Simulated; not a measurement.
Debugging a ladder of methods at one geometry of CH₄ClFGeSi, SMILES [F][Ge]1([Cl])[CH2][SiH2]1 (unnamed code's Python interface).

Script `methods_ch4clfgesi.py`:
```python
# -*- coding: utf-8 -*-
"""One geometry of CH4ClFGeSi, method by method."""

from pathlib import Path

import dft as az
import numpy as np

BASIS_SET = "def2-SVP"


def main():
    geometry = (
        az.Crystal.molecule()
        .atom("F", [0.6105, -2.5045, -0.596])
        .atom("Ge", [0.7771, -0.9321, 0.2242])
        .atom("Cl", [2.7516, -0.3068, 0.7483])
        .atom("C", [0.0197, 0.4829, -0.8148])
        .atom("Si", [-1.068, 0.4651, 0.6863])
        .atom("H", [0.5796, 1.391, -0.9272])
        .atom("H", [-0.5617, 0.1008, -1.7049])
        .atom("H", [-2.2995, -0.2508, 0.6186])
        .atom("H", [-0.7209, 1.5082, 1.7484])
    )

    setup = geometry.basis(gaussian=BASIS_SET)

    print("functional    E (Ha)        dipole (D)   HOMO (eV)  LUMO (eV)")
    for name in ["hf", "b3lyp", "blyp", "hse06", "r2scan", "lc_wpbe"]:
        report = setup.functional(name).forces().orbitals().run(runs_dir="runs").report
        lines = Path(report["orbitals_path"]).read_text().splitlines()
        field_of = lambda key: [line.split("=")[1].strip() for line in lines if line.startswith(key)]
        orbitals = [(27.211386 * float(e), s, float(n)) for e, s, n in zip(field_of("Ene="), field_of("Spin="), field_of("Occup="))]
        homo = max(e for e, _, n in orbitals if n > 0.5)
        lumo = min(e for e, _, n in orbitals if n < 0.5)
        dipole = 4.803205 * np.linalg.norm(report["charge_distribution"]["dipole_moment_e_ang"])
        print(f"{name:10s} {report['free_energy_ev'] / 27.211386246:14.6f} {dipole:9.3f} {homo:11.3f} {lumo:10.3f}")


if __name__ == "__main__":
    main()
```

```console
$ python methods_ch4clfgesi.py
Traceback (most recent call last):
  File "methods_ch4clfgesi.py", line 41, in <module>
    main()
    ~~~~^^
  File "methods_ch4clfgesi.py", line 26, in main
    setup = geometry.basis(gaussian=BASIS_SET)
            ^^^^^^^^^^^^^^
AttributeError: 'Crystal' object has no attribute 'basis'
```

What is wrong, and how is it mended?

The fault: settings are called on the crystal, without .calculation(). The change:

```diff
--- before
+++ after
@@ -25,3 +25,3 @@
 
-    setup = geometry.basis(gaussian=BASIS_SET)
+    setup = geometry.calculation().basis(gaussian=BASIS_SET)
```

After the fix:

Output of `python methods_ch4clfgesi.py`:
```text
functional    E (Ha)        dipole (D)   HOMO (eV)  LUMO (eV)
hf           -2962.831201     4.174      -8.819      1.428
b3lyp        -2966.537656     3.582      -6.289     -2.164
blyp         -2966.469719     3.317      -5.244     -2.617
hse06        -2965.768436     3.591      -6.157     -2.368
r2scan       -2966.341130     3.552      -5.741     -2.703
lc_wpbe      -2965.886464     3.762      -8.982      0.125
```

Notes:
- Total energies depend on the basis set; only differences at equal settings carry meaning.
- The geometry is a force-field or estimated start, not a minimum of this method, and the basis set is short of its limit. A lower total doesn't mark the better method: functionals have no common bound, and MP2 and coupled cluster aren't variational.
- b3lyp holds the VWN-RPA fit, as in Gaussian; the form of ORCA and Turbomole is b3lyp5.
- Levels such as HOMO and LUMO are orbital energies: with these approximate functionals they aren't the ionisation energy and electron affinity, and their gap isn't the fundamental gap.
- hse06 follows the composition of plane-wave codes, whose totals differ by tens of mHa, up to about 0.1 Ha, from the form usual in Gaussian-basis programs (wpbeh).

Cost: 8 timed runs behind this (inputs of 9 atoms; 1 unconverged or failed) lasted 0.7 to 46 s of wall time each (median 7.8 s), on one thread of Intel Xeon Platinum 8375C (Ice Lake). The hosts were shared with other jobs. The program was a development build.
